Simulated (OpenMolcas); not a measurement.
# CH6AlFSi (SMILES C[SiH2][AlH][F]), step by step

We compute a single-point energy (HF/ANO-R0), then a single-point energy (CASSCF(2,2)/ANO-R1), then an energy scan (CASPT2(2,2)/ANO-R1), then an energy scan (SC-NEVPT2(2,2)/ANO-R1), then an energy scan (MC-PDFT[tPBE](2,2)/ANO-R1) of CH6AlFSi. 

The results are computed with OpenMolcas 26.06.

**1. The system as given**

The species is CH6AlFSi (10 atoms), meant as a singlet with charge 0. As SMILES, `C[SiH2][AlH][F]`. Geometry: relaxed at PBE0-D4/def2-TZVP. This is one conformer, not always the lowest.

Bond lengths: C1–Si2 1.882 Å, Si2–Al3 2.453 Å, Al3–F4 1.655 Å, C1–H5 1.092 Å, C1–H6 1.092 Å, C1–H7 1.092 Å, Si2–H8 1.493 Å, Si2–H9 1.493 Å, Al3–H10 1.586 Å. Some angles: C1–Si2–Al3 113.1°, Si2–Al3–F4 117.3°, C1–Si2–H8 109.7°, C1–Si2–H9 109.6°, Al3–Si2–H8 109.0°, Al3–Si2–H9 108.9°, Si2–C1–H5 110.6°, Si2–C1–H6 111.0°, Si2–C1–H7 111.0°, Si2–Al3–H10 127.4°.

**2. A single-point energy at HF/ANO-R0 (sfX2C) (run 1)**

struct.xyz reads:

```xyz
10

C      0.209300     1.522100    -0.549700
Si    -0.487300     0.185700     0.578100
Al     0.320500    -2.061900     0.018500
F     -0.271300    -3.324400     0.910100
H     -0.171000     2.504900    -0.262800
H     -0.069900     1.340800    -1.589900
H      1.299800     1.551100    -0.495300
H     -1.978700     0.198000     0.509600
H     -0.129200     0.490400     1.995500
H      1.361100    -2.457900    -1.111000
```

step1.inp reads:

```
* CH6AlFSi Hartree-Fock
>>> EXPORT MOLCAS_PRINT=2
&gateway
coord
struct.xyz
basis
ANO-R0
group
NoSym
&seward
&scf
prorbitals
0
&localisation
occupied
freeze
pipek-mezey
&localisation
fileorb
$Project.LocOrb
virtual
pipek-mezey
```

Command:

```bash
$ export MOLCAS_MEM=1860
$ pymolcas step1.inp > step1.log
```

Standard output:

```text
--- Start Module: gateway ---
[...]
--- Stop Module: gateway /rc=_RC_ALL_IS_WELL_ ---
[...]
      Basis functions           34
[...]
       Convergence after  11 Iterations
[...]
::    Total SCF energy                               -672.1755433571
[...]
      Total spin, S                                     0.0000000000
[...]
      Total electronic charge=   48.000000
      Total            charge=   -0.000000
[...]
      Dipole Moment (debye):
      Origin of the operator (angstrom)=   -0.0795   -0.9964    0.2870
                   X= -4.2400E-02               Y=  2.3680E-02               Z= -4.4822E-02           Total=  6.6087E-02
      Quadrupole Moment (debye*angstrom):
[...]
--- Start Module: localisation ---
[...]
--- Stop Module: localisation /rc=_RC_ALL_IS_WELL_ ---
--- Start Module: localisation ---
[...]
--- Stop Module: localisation /rc=_RC_ALL_IS_WELL_ ---
[...]
```

Run time: 7.5 s. Hardware: 1 thread of AMD EPYC 7R43 (Zen 3), shared host; peak memory 0.37 GiB.

**3. The energy at CASSCF(2,2)/ANO-R1 (sfX2C, RICD fitting) (run 2)**

struct.xyz is that of step 2.

step2.inp reads:

```
* CH6AlFSi CASSCF
>>> EXPORT MOLCAS_PRINT=2

&gateway
  coord
  struct.xyz
  basis
  ANO-R0
  group
  NoSym

&seward

&rasscf
  fileorb
  $CurrDir/step1.LocOrb
  alter
  2
  1 15 24
  1 25 29
  spin
  1
  nactel
  2 0 0
  inactive
  23
  ras2
  2
  orblisting
  Nothing
>>> COPY $Project.RunFile RUNFIL1
>>> COPY $Project.RasOrb INPORB

&gateway
  coord
  struct.xyz
  basis
  ANO-R1
  group
  NoSym
  ricd

&seward
>>> COPY $Project.RunFile RUNFIL2

&expbas

&rasscf
  fileorb
  $Project.ExpOrb
  spin
  1
  nactel
  2 0 0
  inactive
  23
  ras2
  2
  orblisting
  Nothing
```

Command:

```bash
$ export MOLCAS_MEM=1860
$ pymolcas step2.inp > step2.log
```

Standard output:

```text
--- Start Module: gateway ---
[...]
--- Stop Module: gateway /rc=_RC_ALL_IS_WELL_ ---
[...]
      Basis functions           34
[...]
      Number of active orbitals                  2
[...]
      Spin quantum number                      0.0
[...]
      Active orbitals                            2
[...]
      Number of CSFs                             3
[...]
      Number of root(s) required                 1
[...]
      Convergence after 11 iterations
[...]
      printout of CI-coefficients larger than  0.05 for root  1
      energy=    -672.182809
      conf/sym  11     Coeff  Weight
             1  20   0.99581 0.99163
             3  02  -0.09148 0.00837
      Natural orbitals and occupation numbers for root  1
      sym 1:   1.983264   0.016736
      ************************************************************************************************************************
      *                                                    Final results                                                     *
[...]
::    RASSCF root number  1 Total energy:   -672.18280944
[...]
      Basis functions           94
[...]
--- Start Module: expbas ---
[...]
--- Stop Module: expbas /rc=_RC_ALL_IS_WELL_ ---
--- Start Module: rasscf ---
[...]
      Convergence after 16 iterations
[...]
      Natural orbitals and occupation numbers for root  1
      sym 1:   1.981098   0.018902
      ************************************************************************************************************************
      *                                                    Final results                                                     *
[...]
::    RASSCF root number  1 Total energy:   -672.90245068
[...]
      Total electronic charge=   48.000000
      Total            charge=   -0.000000
[...]
      Dipole Moment (debye):
      Origin of the operator (angstrom)=   -0.0795   -0.9964    0.2870
                   X=  6.1940E-01               Y=  2.3475E+00               Z= -1.2460E+00           Total=  2.7289E+00
      Quadrupole Moment (debye*angstrom):
[...]
--- Stop Module: rasscf /rc=_RC_ALL_IS_WELL_ ---
[...]
```

It took 24 s on 1 thread of AMD EPYC 7R43 (Zen 3), shared host; peak memory 0.38 GiB.

**4. The energy along one coordinate at CASPT2(2,2)/ANO-R1 (sfX2C, RICD fitting, ipea shift 0.25 Eh, pt2 variant SS) (run 3)**

step3.inp reads:

```
>>> COPY $CurrDir/step2.RasOrb $Project.RasOrb
>>> ForEach K in (1, 2, 3, 4, 5, 6, 7, 8, 9)

&GATEWAY
  COORD=$CurrDir/point$K.xyz
  BASIS=ANO-R1
  GROUP=NoSym
  RICD

&SEWARD

&RASSCF
  FILEORB=$Project.RasOrb
  SPIN=1
  NACTEL=2 0 0
  INACTIVE=23
  RAS2=2
  ORBLISTING=Nothing

&CASPT2
  IMAGINARY=0.2
  FROZEN=12
>>> EndDo
```

Command:

```bash
$ export MOLCAS_MEM=1860
$ pymolcas step3.inp > step3.log
```

Standard output, cut to the lines that bear on the results:

```text
[...]
      Basis functions           94
[...]
      Number of active orbitals                  2
[...]
      Spin quantum number                      0.0
[...]
      Active orbitals                            2
[...]
      Number of CSFs                             3
[...]
      Number of root(s) required                 1
[...]
      Convergence after 11 iterations
[...]
      Natural orbitals and occupation numbers for root  1
      sym 1:   1.986651   0.013349
      ************************************************************************************************************************
      *                                                    Final results                                                     *
[...]
::    RASSCF root number  1 Total energy:   -672.89231799
[...]
      E2 (Variational):          -0.4773016728
[...]
::    CASPT2 Root  1     Total energy:   -673.36961966
[...]
      Convergence after 11 iterations
[...]
      Natural orbitals and occupation numbers for root  1
      sym 1:   1.981099   0.018901
      ************************************************************************************************************************
      *                                                    Final results                                                     *
[...]
      Convergence after 11 iterations
[...]
      Natural orbitals and occupation numbers for root  1
      sym 1:   1.813894   0.186106
      ************************************************************************************************************************
      *                                                    Final results                                                     *
[...]
      Convergence after 11 iterations
[...]
      Natural orbitals and occupation numbers for root  1
      sym 1:   1.627987   0.372013
      ************************************************************************************************************************
      *                                                    Final results                                                     *
[...]
      Convergence after 12 iterations
[...]
::    RASSCF root number  1 Total energy:   -672.77303931
[...]
::    CASPT2 Root  1     Total energy:   -673.24158474
[...]
      Convergence after 10 iterations
[...]
::    RASSCF root number  1 Total energy:   -672.76836617
[...]
      E2 (Variational):          -0.4679263647
[...]
::    CASPT2 Root  1     Total energy:   -673.23629253
[...]
```

Wall time 2.3 min (1 thread of AMD EPYC 7R43 (Zen 3), shared host); peak memory 0.087 GiB.

The scan, from its lowest point:

| H8–Si2 (Å) | energy (kJ/mol) |
| --- | --- |
| 1.344 | 23.8 |
| 1.493 | 0.0 |
| 1.642 | 14.6 |
| 1.866 | 68.7 |
| 2.165 | 155.4 |
| 2.538 | 247.8 |
| 2.986 | 319.1 |
| 3.583 | 360.0 |
| 4.479 | 373.9 |

**5. The energy along one coordinate at SC-NEVPT2(2,2)/ANO-R1 (sfX2C, RICD fitting, pt2 variant SC-NEVPT2) (run 4)**

step4.inp reads:

```
* CH6AlFSi NEVPT2
>>> COPY $CurrDir/step2.RasOrb $Project.RasOrb
>>> ForEach K in (1, 2, 3, 4, 5, 6, 7, 8, 9)
&gateway
coord=$CurrDir/point$K.xyz
basis=ANO-R1
group=NoSym
ricd
&seward
&rasscf
fileorb=$Project.RasOrb
spin=1
nactel=2 0 0
inactive=23
ras2=2
orblisting=Nothing
&caspt2
sc-nevpt2
frozen=12
>>> EndDo
```

Command:

```bash
$ export MOLCAS_MEM=1860
$ pymolcas step4.inp > step4.log
```

Standard output, cut to the lines that bear on the results:

```text
[...]
      Basis functions           94
[...]
      Number of active orbitals                  2
[...]
      Spin quantum number                      0.0
[...]
      Active orbitals                            2
[...]
      Number of CSFs                             3
[...]
      Number of root(s) required                 1
[...]
      Convergence after 11 iterations
[...]
      Natural orbitals and occupation numbers for root  1
      sym 1:   1.986651   0.013349
      ************************************************************************************************************************
      *                                                    Final results                                                     *
[...]
::    RASSCF root number  1 Total energy:   -672.89231799
[...]
      E2 (Variational):          -0.4721780176
[...]
::    SC-NEVPT2 Root  1     Total energy:   -673.36446641
[...]
      Convergence after 11 iterations
[...]
      Natural orbitals and occupation numbers for root  1
      sym 1:   1.981099   0.018901
      ************************************************************************************************************************
      *                                                    Final results                                                     *
[...]
      Convergence after 11 iterations
[...]
      Natural orbitals and occupation numbers for root  1
      sym 1:   1.813894   0.186106
      ************************************************************************************************************************
      *                                                    Final results                                                     *
[...]
      Convergence after 11 iterations
[...]
      Natural orbitals and occupation numbers for root  1
      sym 1:   1.627987   0.372013
      ************************************************************************************************************************
      *                                                    Final results                                                     *
[...]
      Convergence after 12 iterations
[...]
::    RASSCF root number  1 Total energy:   -672.77303931
[...]
::    SC-NEVPT2 Root  1     Total energy:   -673.24040411
[...]
      Convergence after 10 iterations
[...]
::    RASSCF root number  1 Total energy:   -672.76836617
[...]
      E2 (Variational):          -0.4670422119
[...]
::    SC-NEVPT2 Root  1     Total energy:   -673.23540838
[...]
```

It took 2.1 min on 1 thread of AMD EPYC 7R43 (Zen 3), shared host; peak memory 0.087 GiB.

The scan, from its lowest point:

| H8–Si2 (Å) | energy (kJ/mol) |
| --- | --- |
| 1.344 | 25.4 |
| 1.493 | 0.0 |
| 1.642 | 13.2 |
| 1.866 | 65.8 |
| 2.165 | 150.8 |
| 2.538 | 241.8 |
| 2.986 | 311.7 |
| 3.583 | 351.1 |
| 4.479 | 364.3 |

**6. The energy along one coordinate at MC-PDFT[tPBE](2,2)/ANO-R1 (sfX2C, RICD fitting) (run 5)**

step5.input reads:

```
>>> COPY $CurrDir/step2.RasOrb $Project.RasOrb
>>> ForEach K in (1, 2, 3, 4, 5, 6, 7, 8, 9)

&GATEWAY
 Coord=$CurrDir/point$K.xyz
 Basis=ANO-R1
 Group=NoSym
 RICD

&SEWARD

&RASSCF
 FileOrb=$Project.RasOrb
 Spin=1
 Nactel=2 0 0
 Inactive=23
 Ras2=2
 OrbListing=Nothing

&MCPDFT
 KSDFT=T:PBE
>>> EndDo
```

Command:

```bash
$ export MOLCAS_MEM=1860
$ pymolcas step5.input > step5.log
```

Standard output, cut to the lines that bear on the results:

```text
--- Start Module: gateway ---
[...]
      Basis functions           94
[...]
      Number of active orbitals                  2
[...]
      Spin quantum number                      0.0
[...]
      Active orbitals                            2
[...]
      Number of CSFs                             3
[...]
      Number of root(s) required                 1
[...]
      Convergence after 11 iterations
[...]
      Natural orbitals and occupation numbers for root  1
      sym 1:   1.986651   0.013349
      ************************************************************************************************************************
      *                                                    Final results                                                     *
[...]
::    RASSCF root number  1 Total energy:   -672.89231799
[...]
::    MCPDFT root number  1 Total energy:   -674.23846101
[...]
      Convergence after 11 iterations
[...]
      Natural orbitals and occupation numbers for root  1
      sym 1:   1.981099   0.018901
      ************************************************************************************************************************
      *                                                    Final results                                                     *
[...]
      Convergence after 11 iterations
[...]
      Natural orbitals and occupation numbers for root  1
      sym 1:   1.813894   0.186106
      ************************************************************************************************************************
      *                                                    Final results                                                     *
[...]
      Convergence after 11 iterations
[...]
      Natural orbitals and occupation numbers for root  1
      sym 1:   1.627987   0.372013
      ************************************************************************************************************************
      *                                                    Final results                                                     *
[...]
      Convergence after 12 iterations
[...]
::    RASSCF root number  1 Total energy:   -672.77303931
[...]
::    MCPDFT root number  1 Total energy:   -674.10767866
[...]
      Convergence after 10 iterations
[...]
::    RASSCF root number  1 Total energy:   -672.76836617
[...]
      Total electronic charge=   48.000000
      Total            charge=   -0.000000
[...]
::    MCPDFT root number  1 Total energy:   -674.10306577
[...]
```

Run time: 2.5 min. Hardware: 1 thread of AMD EPYC 7R43 (Zen 3), shared host; peak memory 0.087 GiB.

The scan, from its lowest point:

| H8–Si2 (Å) | energy (kJ/mol) |
| --- | --- |
| 1.344 | 25.6 |
| 1.493 | 0.0 |
| 1.642 | 12.8 |
| 1.866 | 65.0 |
| 2.165 | 151.1 |
| 2.538 | 246.3 |
| 2.986 | 323.8 |
| 3.583 | 369.0 |
| 4.479 | 381.1 |

**7. Results**

| quantity | value |
| --- | --- |
| run 1, HF/ANO-R0: total energy | -672.17554 Eh |
| run 1, HF/ANO-R0: dipole moment | 0.07 D |
| run 1, HF/ANO-R0: HOMO energy | -11.15 eV |
| run 1, HF/ANO-R0: LUMO energy | 0.13 eV |
| run 1, HF/ANO-R0: HOMO–LUMO gap | 11.27 eV |
| run 2, CASSCF(2,2)/ANO-R1: total energy | -672.90245 Eh |
| run 2, CASSCF(2,2)/ANO-R1: dipole moment (CASSCF density) | 2.73 D |
| run 3, CASPT2(2,2)/ANO-R1: lowest energy of the scan | -673.37870 Eh |
| run 4, SC-NEVPT2(2,2)/ANO-R1: lowest energy of the scan | -673.37415 Eh |
| run 5, MC-PDFT[tPBE](2,2)/ANO-R1: lowest energy of the scan | -674.24822 Eh |

Mulliken charges (run 1, HF/ANO-R0) run from -1.02 on C1 to +1.04 on Al3; they depend strongly on the basis.
